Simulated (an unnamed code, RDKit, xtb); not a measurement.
# C2H8SSeSi: ranking a sample of isomers

A sample of isomers of C2H8SSeSi is drawn. Aim: find which of them has the lowest free energy at 298.15 K, then its properties. The sample is small against all isomers, and the most stable one of this formula need not be in it.

The funnel: GFN2-xTB relaxations, single points with a density functional, relaxations at B3LYP-D3(BJ)/def2-SVP, harmonic vibrations (at GFN2-xTB), and a last energy at a higher level. All values are calculated.

## 1. Drawing up candidates

Isomers were taken from a list of plausible structures; this is a sample, not all of them. That gives 8 candidates.

| label | SMILES | spin |
| --- | --- | --- |
| c096 | [SiH3]SCC[SeH] | singlet |
| c249 | C[Se]CS[SiH3] | singlet |
| c458 | CS[Si@H](C)[SeH] | singlet |
| c494 | CS[SiH2]C[SeH] | singlet |
| c575 | [SiH3][Se]CCS | singlet |
| c651 | CSC[Se][SiH3] | singlet |
| c740 | CC[Se][SiH2]S | singlet |
| c863 | CS[SiH2][Se]C | singlet |

Candidates are built by distance geometry, with a force field where one applies, in up to four conformers (letters a to d).

## 2. First filter: tight binding

All 29 starts are relaxed the same way. One of them, c863c (taken from a list of plausible isomers, embedded by distance geometry and UFF), in full:

Input file start.xyz:

```xyz
13
c863c
C     -3.331441     1.168507    -0.907445
C     -0.089200    -2.333946     1.294282
S     -4.261665     0.432154     0.539636
Se    -0.864914    -0.510935     1.393863
Si    -2.908136    -1.266254     0.658261
H     -2.346691     1.428121    -0.667408
H     -3.929162     2.144906    -1.182524
H     -3.396897     0.489686    -1.779771
H     -3.459097    -2.202285     1.624935
H     -2.746878    -1.874572    -0.657927
H      0.920746    -2.302418     1.662283
H     -0.674101    -2.991891     1.973579
H     -0.191859    -2.726170     0.261045
```

Started as:

```bash
$ xtb start.xyz --gfn 2 --opt
```

The log of the run (excerpt; [...] marks lines left out):

```text
* xtb version 6.7.1
[...]
          :  # basis functions                  46          :
[...]
          :  # electrons                        32          :
[...]
          :  Hamiltonian                  GFN2-xTB          :
[...]
          :  net charge                          0          :
          :  unpaired electrons                  0          :
[...]
   *** convergence criteria satisfied after 15 iterations ***
[...]
   *** GEOMETRY OPTIMIZATION CONVERGED AFTER 24 ITERATIONS ***
[...]
   *** convergence criteria satisfied after 3 iterations ***
[...]
         ::                     SUMMARY                     ::
         :::::::::::::::::::::::::::::::::::::::::::::::::::::
         :: total energy             -16.551105530137 Eh    ::
         :: gradient norm              0.000565781956 Eh/a0 ::
         :: HOMO-LUMO gap              3.887160138484 eV    ::
         ::.................................................::
         :: SCC energy               -16.700566665738 Eh    ::
         :: -> isotropic ES            0.024276196241 Eh    ::
         :: -> anisotropic ES          0.000915231784 Eh    ::
         :: -> anisotropic XC          0.005248295041 Eh    ::
         :: -> dispersion             -0.009891348653 Eh    ::
         :: repulsion energy           0.149461135601 Eh    ::
         :: add. restraining           0.000000000000 Eh    ::
         :: total charge               0.000000000000 e     ::
         :::::::::::::::::::::::::::::::::::::::::::::::::::::
[...]
        16        2.0000           -0.3749580             -10.2031 (HOMO)
        17                         -0.2321075              -6.3160 (LUMO)
[...]
     #   Z          covCN         q      C6AA      α(0)
     1   6          3.745    -0.039    21.347     6.591
     2   6          3.744    -0.057    21.668     6.640
     3  16          1.846    -0.322   155.062    20.959
     4  34          1.844    -0.339   247.361    27.406
     5  14          3.589     0.517    97.830    19.007
     6   1          0.925     0.063     2.165     2.301
     7   1          0.925     0.067     2.124     2.279
     8   1          0.925     0.053     2.282     2.362
     9   1          0.920    -0.056     4.231     3.217
    10   1          0.918    -0.047     4.024     3.138
    11   1          0.925     0.065     2.141     2.288
    12   1          0.925     0.048     2.348     2.396
    13   1          0.925     0.047     2.357     2.401
[...]
     #   Z sym  total        # sym  WBO       # sym  WBO       # sym  WBO
 ---------------------------------------------------------------------------
     1   6      3.973 --     3      1.004     8      0.986     7      0.981
                             6      0.970
     2   6      3.982 --     4      1.052    12      0.977    13      0.977
                            11      0.975
     3  16      2.136 --     1      1.004     5      0.983
     4  34      2.300 --     2      1.052     5      0.996
     5  14      3.720 --     4      0.996     3      0.983     9      0.865
                            10      0.860
     6   1      0.996 --     1      0.970
     7   1      0.995 --     1      0.981
     8   1      0.997 --     1      0.986
     9   1      0.997 --     5      0.865
    10   1      0.998 --     5      0.860
[...]
molecular dipole:
                 x           y           z       tot (Debye)
 q only:        0.137      -0.724      -0.126
   full:        0.581      -0.955      -0.092       2.851
molecular quadrupole (traceless):
[...]
          | TOTAL ENERGY              -16.551105530137 Eh   |
          | GRADIENT NORM               0.000565781956 Eh/α |
          | HOMO-LUMO GAP               3.887160138484 eV   |
           -------------------------------------------------
[...]
```

## 3. The minima found

29 of the 29 relaxations converged; 2 ended on a minimum already found. 27 distinct structures remain, the lowest 22 here:

| label | start | SMILES after | spin | energy (kcal/mol) |
| --- | --- | --- | --- | --- |
| c740c | drawn | CC[Se][SiH2]S | singlet | 0.0 |
| c740d | drawn | CC[Se][SiH2]S | singlet | 0.2 |
| c740a | drawn | CC[Se][SiH2]S | singlet | 2.6 |
| c863c | drawn | CS[SiH2][Se]C | singlet | 5.1 |
| c863b | drawn | CS[SiH2][Se]C | singlet | 5.6 |
| c863a | drawn | CS[SiH2][Se]C | singlet | 5.8 |
| c863d | drawn | CS[SiH2][Se]C | singlet | 7.1 |
| c458a | drawn | CS[Si@H](C)[SeH] | singlet | 7.6 |
| c458c | drawn | CS[Si@H](C)[SeH] | singlet | 8.3 |
| c458b | drawn | CS[Si@H](C)[SeH] | singlet | 8.9 |
| c575a | drawn | [SiH3][Se]CCS | singlet | 18.9 |
| c575c | drawn | [SiH3][Se]CCS | singlet | 20.1 |
| c575d | drawn | [SiH3][Se]CCS | singlet | 20.3 |
| c096c | drawn | [SiH3]SCC[SeH] | singlet | 21.0 |
| c096b | drawn | [SiH3]SCC[SeH] | singlet | 21.5 |
| c651b | drawn | CSC[Se][SiH3] | singlet | 21.7 |
| c575b | drawn | [SiH3][Se]CCS | singlet | 21.7 |
| c096a | drawn | [SiH3]SCC[SeH] | singlet | 21.8 |
| c249c | drawn | C[Se]CS[SiH3] | singlet | 22.6 |
| c651c | drawn | CSC[Se][SiH3] | singlet | 24.3 |
| c249b | drawn | C[Se]CS[SiH3] | singlet | 24.8 |
| c651a | drawn | CSC[Se][SiH3] | singlet | 25.1 |

## 4. Single points on the low minima

A choice of the minima (the low ones first, few conformers of a pattern, up to a cap) and the lowest that fell apart get a single point at r2SCAN-D4/def2-SVP on the tight-binding geometry, and one at HF/STO-3G for comparison. The lowest singlets are also tried as triplets at the same geometry (label ending in t). Within 30 kcal/mol but not screened, among others: c740a, c863a, c863d, c458b, c575d, c575b, c096a, c651a, c249a, c494d and 1 more. The first, c740c:

Input file input.yaml:

```yaml
crystal:
  periodic: [false, false, false]
  atoms:
    - {symbol: C, position_ang: [0.227922, 1.197472, 1.515065]}
    - {symbol: C, position_ang: [0.263692, -0.263353, 1.909962]}
    - {symbol: S, position_ang: [2.400747, -2.438963, -2.183471]}
    - {symbol: Se, position_ang: [1.788788, -1.242688, 1.126997]}
    - {symbol: Si, position_ang: [1.150113, -1.119560, -1.047545]}
    - {symbol: H, position_ang: [0.049137, 1.310112, 0.447740]}
    - {symbol: H, position_ang: [-0.572980, 1.701814, 2.053322]}
    - {symbol: H, position_ang: [1.168773, 1.684596, 1.763076]}
    - {symbol: H, position_ang: [0.388204, -0.375074, 2.987843]}
    - {symbol: H, position_ang: [-0.641522, -0.788199, 1.601594]}
    - {symbol: H, position_ang: [1.353797, 0.206001, -1.621127]}
    - {symbol: H, position_ang: [-0.242690, -1.546224, -1.165376]}
    - {symbol: H, position_ang: [2.884933, -3.126580, -1.158717]}
basis:
  gaussian: {orbitals: def2-SVP}
hamiltonian: {xc: r2scan, dispersion: d4}
scf: {lower_state_search: "off"}
```

Started as:

```bash
$ dft run input.yaml --threads 4 --pin off --max-ram 7830MiB --events-out events.jsonl --progress --plain --runs-dir runs
```

The log of the run (excerpt; [...] marks lines left out):

```text
Warning: RAYON_NUM_THREADS=4 ignored (pool sized by the plan → 4); use --threads N
Functional definition: r2SCAN
  name "r2SCAN"
[...]
1527 factors; their error is unknown
[...]
mean field -86250.12457585 eV, -3169.6336157282 hartree, gradient 7.3e-6 eV, S^2 0.000000; 0 other end points of the search recorded, 0 dependent functions left out
reference -86250.12458656 eV, -3169.6336161219 hartree; 42, 42 occupied and 94, 94 virtual orbitals, 1527 factors
Total energy: -86250.21189335 eV, -3169.6368245873 hartree
Checks for a lower state left out: stability, starts, cluster_reference, orbital_swaps, neighbouring_geometries, increment
```

Run time: 2.1 s. Hardware: 4 threads of Arm Neoverse V1, shared host; peak memory 0.2 GiB.

Relative energies in kcal/mol, each column from its lowest structure that stays in one piece:

| label | SMILES | spin | GFN2-xTB | HF/STO-3G | r2SCAN-D4/def2-SVP |
| --- | --- | --- | --- | --- | --- |
| c458c | CS[Si@H](C)[SeH] | singlet | 8.3 | 0.0 | 0.0 |
| c458a | CS[Si@H](C)[SeH] | singlet | 7.6 | 1.2 | 2.9 |
| c740d | CC[Se][SiH2]S | singlet | 0.2 | 10.7 | 8.3 |
| c740c | CC[Se][SiH2]S | singlet | 0.0 | 12.0 | 11.8 |
| c863b | CS[SiH2][Se]C | singlet | 5.6 | 9.4 | 16.8 |
| c863c | CS[SiH2][Se]C | singlet | 5.1 | 9.5 | 17.2 |
| c494b | CS[SiH2]C[SeH] | singlet | 29.7 | 28.9 | 29.6 |
| c494c | CS[SiH2]C[SeH] | singlet | 29.7 | 30.1 | 31.2 |
| c575a | [SiH3][Se]CCS | singlet | 18.9 | 30.8 | 36.1 |
| c575c | [SiH3][Se]CCS | singlet | 20.1 | 31.5 | 37.5 |
| c651b | CSC[Se][SiH3] | singlet | 21.7 | 26.0 | 38.1 |
| c096c | [SiH3]SCC[SeH] | singlet | 21.0 | 39.3 | 38.1 |
| c096b | [SiH3]SCC[SeH] | singlet | 21.5 | 39.1 | 39.0 |
| c651c | CSC[Se][SiH3] | singlet | 24.3 | 27.7 | 39.3 |
| c249c | C[Se]CS[SiH3] | singlet | 22.6 | 33.3 | 39.5 |
| c249b | C[Se]CS[SiH3] | singlet | 24.8 | 34.7 | 42.1 |
| c740dt | CC[Se][SiH2]S | triplet | – | – | 113.2 |
| c458ct | CS[Si@H](C)[SeH] | triplet | – | – | 117.2 |

Measured from c458c, GFN2-xTB misplaces c096b by 26 kcal/mol against r2SCAN-D4/def2-SVP, so minima dropped on its energies alone could hide the lowest isomer.

## 5. Refinement at B3LYP-D3(BJ)/def2-SVP

3 candidates are relaxed at B3LYP-D3(BJ)/def2-SVP (chosen among the lowest in one piece, one conformer a pattern). The first, c458c:

Input file input.yaml:

```yaml
crystal:
  periodic: [false, false, false]
  atoms:
    - {symbol: C, position_ang: [-0.779818, 1.929118, -1.655887]}
    - {symbol: C, position_ang: [0.701227, 0.833398, 1.553584]}
    - {symbol: S, position_ang: [-1.217606, 2.971117, -0.225938]}
    - {symbol: Se, position_ang: [-2.393682, -0.292903, 0.973363]}
    - {symbol: Si, position_ang: [-1.049224, 1.541496, 1.377945]}
    - {symbol: H, position_ang: [-1.334699, 0.996196, -1.613425]}
    - {symbol: H, position_ang: [-1.058406, 2.484476, -2.544080]}
    - {symbol: H, position_ang: [0.288749, 1.741667, -1.655374]}
    - {symbol: H, position_ang: [-1.543146, 2.273931, 2.533671]}
    - {symbol: H, position_ang: [0.971627, 0.232520, 0.687936]}
    - {symbol: H, position_ang: [1.437996, 1.623292, 1.662329]}
    - {symbol: H, position_ang: [0.758938, 0.192546, 2.428368]}
    - {symbol: H, position_ang: [-3.540802, 0.457767, 0.554648]}
basis:
  gaussian: {orbitals: def2-SVP}
hamiltonian: {xc: {name: B3LYP}, dispersion: d3bj}
scf: {lower_state_search: off}
relax: {f_tol: 0.006}
```

Started as:

```bash
$ dft run input.yaml --threads 4 --pin off --max-ram 7830MiB --events-out events.jsonl --progress --plain --runs-dir runs
```

The log of the run (excerpt; [...] marks lines left out):

```text
Warning: RAYON_NUM_THREADS=4 ignored (pool sized by the plan → 4); use --threads N
[...]
Functional definition: B3LYP
  name "B3LYP"
[...]
1442 factors; integrals over basis functions are off by at most 3.4e-4 eV
[...]
mean field -86255.45870452 eV, -3169.8296413413 hartree, gradient 4.0e-6 eV, S^2 0.000000; 0 other end points of the search recorded, 0 dependent functions left out
[...]
reference -86255.45897465 eV, -3169.8296512686 hartree; 42, 42 occupied and 94, 94 virtual orbitals, 1442 factors
relax step   1: F+E_penalty+E_count = -86256.16542687 eV  Δ(F+E_penalty+E_count) = +0.000e0 eV  max|allowed force component| = 8.072e-1 eV/Å  Δτ_max = 0.0000 Å  (15 SCF iters, accepted)
[...]
relax step   3: F+E_penalty+E_count = -86256.24530340 eV  Δ(F+E_penalty+E_count) = -1.898e-2 eV  max|allowed force component| = 1.049e-1 eV/Å  Δτ_max = 0.0829 Å  (19 SCF iters, accepted)
[...]
Atom 4 at    -1.067750     1.517501     1.342403 Å, force     0.000829     0.000188    -0.001323 eV/Å
Atom 5 at    -1.314052     0.994707    -1.708065 Å, force     0.000195    -0.000184     0.000589 eV/Å
Atom 6 at    -0.975011     2.520789    -2.585531 Å, force     0.000994    -0.000074     0.000868 eV/Å
Atom 7 at     0.334058     1.716891    -1.668350 Å, force    -0.000403     0.000654    -0.000819 eV/Å
Atom 8 at    -1.514619     2.267668     2.547257 Å, force     0.000253     0.000174     0.000120 eV/Å
Atom 9 at     0.995772     0.307230     0.638629 Å, force     0.000225    -0.000982     0.000501 eV/Å
Atom 10 at     1.375370     1.666825     1.732954 Å, force     0.000122    -0.000662     0.000296 eV/Å
Atom 11 at     0.721717     0.137164     2.394047 Å, force    -0.000213     0.000709    -0.001153 eV/Å
Atom 12 at    -3.612078     0.466309     0.794144 Å, force    -0.001437    -0.000424    -0.000138 eV/Å
Dipole moment:     0.227751    -0.073885    -0.102150 e Å
Checks for a lower state left out: stability, starts, cluster_reference, orbital_swaps, neighbouring_geometries, increment
```

It took 26 s on 4 threads of Arm Neoverse V1, shared host; peak memory 0.34 GiB.

Energy change by step (eV): 0.0000, -0.0609, -0.0799, -0.0814, -0.0829, -0.0839, -0.0841, -0.0841, -0.0841, -0.0841, -0.0842.

After the run. Bond lengths: C1–S3 1.838 Å, C2–Si5 1.879 Å, S3–Si5 2.149 Å, Se4–Si5 2.311 Å, C1–H6 1.099 Å, C1–H7 1.098 Å, C1–H8 1.099 Å, Si5–H9 1.488 Å, C2–H10 1.101 Å, C2–H11 1.101 Å, C2–H12 1.102 Å, Se4–H13 1.475 Å. Some angles: C1–S3–Si5 100.6°, C2–Si5–S3 113.4°, C2–Si5–Se4 104.9°, S3–Si5–Se4 112.0°, S3–C1–H6 110.5°, S3–C1–H7 106.7°, S3–C1–H8 111.2°, C2–Si5–H9 111.8°, S3–Si5–H9 103.6°, Se4–Si5–H9 111.3°.

## 6. Ranking at B3LYP-D3(BJ)/def2-SVP

| label | spin | r2SCAN-D4/def2-SVP (kcal/mol) | B3LYP-D3(BJ)/def2-SVP, relaxed (kcal/mol) | time |
| --- | --- | --- | --- | --- |
| c458c | singlet | 0.0 | 0.0 | 26 s |
| c740d | singlet | 8.3 | 7.4 | 49 s |
| c863b | singlet | 16.8 | 13.9 | 43 s |

c458c: Bond lengths: C1–S3 1.838 Å, C2–Si5 1.879 Å, S3–Si5 2.149 Å, Se4–Si5 2.311 Å, C1–H6 1.099 Å, C1–H7 1.098 Å, C1–H8 1.099 Å, Si5–H9 1.488 Å, C2–H10 1.101 Å, C2–H11 1.101 Å, C2–H12 1.102 Å, Se4–H13 1.475 Å. Some angles: C1–S3–Si5 100.6°, C2–Si5–S3 113.4°, C2–Si5–Se4 104.9°, S3–Si5–Se4 112.0°, S3–C1–H6 110.5°, S3–C1–H7 106.7°, S3–C1–H8 111.2°, C2–Si5–H9 111.8°, S3–Si5–H9 103.6°, Se4–Si5–H9 111.3°.

c740d: Bond lengths: C1–C2 1.520 Å, C2–Se4 1.993 Å, S3–Si5 2.163 Å, Se4–Si5 2.284 Å, C1–H6 1.103 Å, C1–H7 1.100 Å, C1–H8 1.101 Å, C2–H9 1.099 Å, C2–H10 1.100 Å, Si5–H11 1.489 Å, Si5–H12 1.489 Å, S3–H13 1.354 Å. Some angles: C1–C2–Se4 114.1°, C2–Se4–Si5 97.5°, S3–Si5–Se4 112.2°, C1–C2–H9 111.9°, C1–C2–H10 111.8°, Se4–C2–H9 106.6°, Se4–C2–H10 103.6°, C2–C1–H6 110.1°, C2–C1–H7 111.5°, C2–C1–H8 111.5°.

c863b: Bond lengths: C1–S3 1.840 Å, C2–Se4 1.979 Å, S3–Si5 2.157 Å, Se4–Si5 2.279 Å, C1–H6 1.099 Å, C1–H7 1.099 Å, C1–H8 1.099 Å, Si5–H9 1.490 Å, Si5–H10 1.495 Å, C2–H11 1.098 Å, C2–H12 1.098 Å, C2–H13 1.097 Å. Some angles: C1–S3–Si5 100.7°, C2–Se4–Si5 96.7°, S3–Si5–Se4 108.4°, S3–C1–H6 111.2°, S3–C1–H7 111.4°, S3–C1–H8 106.5°, Se4–C2–H11 110.2°, Se4–C2–H12 106.6°, Se4–C2–H13 109.5°, S3–Si5–H9 114.0°.

## 7. Vibrations and thermal terms

The lowest few in one piece go on as finalists. In this search the thermal terms come from GFN2-xTB at its own nearest minimum. The first, c458c:

Input file start.xyz:

```xyz
13
c458c
C     -0.743179     1.933905    -1.686803
C      0.672701     0.839599     1.546612
S     -1.241170     2.957432    -0.243368
Se    -2.390606    -0.341401     0.973210
Si    -1.067750     1.517501     1.342403
H     -1.314052     0.994707    -1.708065
H     -0.975011     2.520789    -2.585531
H      0.334058     1.716891    -1.668350
H     -1.514619     2.267668     2.547257
H      0.995772     0.307230     0.638629
H      1.375370     1.666825     1.732954
H      0.721717     0.137164     2.394047
H     -3.612078     0.466309     0.794144
```

Started as:

```bash
$ xtb start.xyz --gfn 2 --ohess tight
```

The log of the run (excerpt; [...] marks lines left out):

```text
* xtb version 6.7.1
[...]
          :  # basis functions                  46          :
[...]
          :  # electrons                        32          :
[...]
          :  Hamiltonian                  GFN2-xTB          :
[...]
          :  net charge                          0          :
          :  unpaired electrons                  0          :
[...]
   *** convergence criteria satisfied after 14 iterations ***
[...]
   *** GEOMETRY OPTIMIZATION CONVERGED AFTER 15 ITERATIONS ***
[...]
   *** convergence criteria satisfied after 3 iterations ***
[...]
         ::                     SUMMARY                     ::
         :::::::::::::::::::::::::::::::::::::::::::::::::::::
         :: total energy             -16.546154964856 Eh    ::
         :: gradient norm              0.000237925006 Eh/a0 ::
         :: HOMO-LUMO gap              3.938495571716 eV    ::
         ::.................................................::
         :: SCC energy               -16.698866040935 Eh    ::
         :: -> isotropic ES            0.027015725341 Eh    ::
         :: -> anisotropic ES          0.001657437945 Eh    ::
         :: -> anisotropic XC          0.008357640797 Eh    ::
         :: -> dispersion             -0.010278127721 Eh    ::
         :: repulsion energy           0.152711076079 Eh    ::
         :: add. restraining           0.000000000000 Eh    ::
         :: total charge               0.000000000000 e     ::
         :::::::::::::::::::::::::::::::::::::::::::::::::::::
[...]
        16        2.0000           -0.3756558             -10.2221 (HOMO)
        17                         -0.2309186              -6.2836 (LUMO)
[...]
molecular dipole:
                 x           y           z       tot (Debye)
 q only:        0.456       0.175       0.100
   full:        0.768       0.021       0.055       1.957
molecular quadrupole (traceless):
[...]
          | TOTAL ENERGY              -16.546154964866 Eh   |
          | TOTAL ENTHALPY            -16.444658703628 Eh   |
          | TOTAL FREE ENERGY         -16.492001607962 Eh   |
          | GRADIENT NORM               0.000237954464 Eh/α |
[...]
```

## 8. Thermal terms of the finalists

As xtb prints them, at 298.15 K, with its own treatment of low modes:

| label | SMILES | spin | lowest mode (cm⁻¹) | zero-point (kcal/mol) | G − E (kcal/mol) |
| --- | --- | --- | --- | --- | --- |
| c458c | CS[Si@H](C)[SeH] | singlet | 48 | 56.9 | 34.0 |
| c740d | CC[Se][SiH2]S | singlet | 35 | 56.8 | 34.7 |
| c863b | CS[SiH2][Se]C | singlet | 25 | 57.6 | 35.0 |

## 9. The final energy

Single points at CCSD(T)/def2-SVP + MP2/def2-TZVPP - MP2/def2-SVP on the refined geometries decide the order.

c458c, CCSD(T)/def2-SVP:

Input file input.yaml:

```yaml
crystal:
  periodic: [false, false, false]
  atoms:
    - {symbol: C, position_ang: [-0.743179, 1.933905, -1.686803]}
    - {symbol: C, position_ang: [0.672701, 0.839599, 1.546612]}
    - {symbol: S, position_ang: [-1.241170, 2.957432, -0.243368]}
    - {symbol: Se, position_ang: [-2.390606, -0.341401, 0.973210]}
    - {symbol: Si, position_ang: [-1.067750, 1.517501, 1.342403]}
    - {symbol: H, position_ang: [-1.314052, 0.994707, -1.708065]}
    - {symbol: H, position_ang: [-0.975011, 2.520789, -2.585531]}
    - {symbol: H, position_ang: [0.334058, 1.716891, -1.668350]}
    - {symbol: H, position_ang: [-1.514619, 2.267668, 2.547257]}
    - {symbol: H, position_ang: [0.995772, 0.307230, 0.638629]}
    - {symbol: H, position_ang: [1.375370, 1.666825, 1.732954]}
    - {symbol: H, position_ang: [0.721717, 0.137164, 2.394047]}
    - {symbol: H, position_ang: [-3.612078, 0.466309, 0.794144]}
basis:
  gaussian:
    orbitals: def2-SVP
total_charge: 0
correlation:
  method: ccsd_t
  frozen_orbitals: {S: 5, H: 0, Si: 5, Se: 9, C: 1}
```

Started as:

```bash
$ dft run input.yaml --threads 4 --pin off --max-ram 7830MiB --events-out events.jsonl --progress --plain --runs-dir runs
```

The log of the run (excerpt; [...] marks lines left out):

```text
Warning: RAYON_NUM_THREADS=4 ignored (pool sized by the plan → 4); use --threads N
Functional definition: HF
  name "HF"
[...]
1343 factors; integrals over basis functions are off by at most 1.2e-3 eV
[...]
mean field -86156.55860773 eV, -3166.1951298213 hartree, gradient 6.9e-6 eV, S^2 0.000000; 0 other end points of the search recorded, 0 dependent functions left out
21 core orbitals not correlated: weight in the atoms' cores, before any rotation towards them, 1.000 or more for the frozen orbitals, at most 0.000 for the correlated occupied ones
reference -86156.55860773 eV, -3166.1951298213 hartree; 21, 21 occupied and 94, 94 virtual orbitals, 1343 factors
second order -20.62492160 eV of doubles, -0.00000000 eV of singles
cycle   1  -21.63945461 eV  change    -1.0e0 eV  update   9.8e-2
[...]
cycle   8  -22.30482137 eV  change   -2.7e-5 eV  update   3.3e-5
perturbative correction -0.65785554 eV, -0.0241757450 hartree
Total energy: -86179.52128464 eV, -3167.0389926328 hartree
```

It took 21 s on 4 threads of Arm Neoverse V1, shared host; peak memory 0.89 GiB.

(Continued in part 2 of 2.)
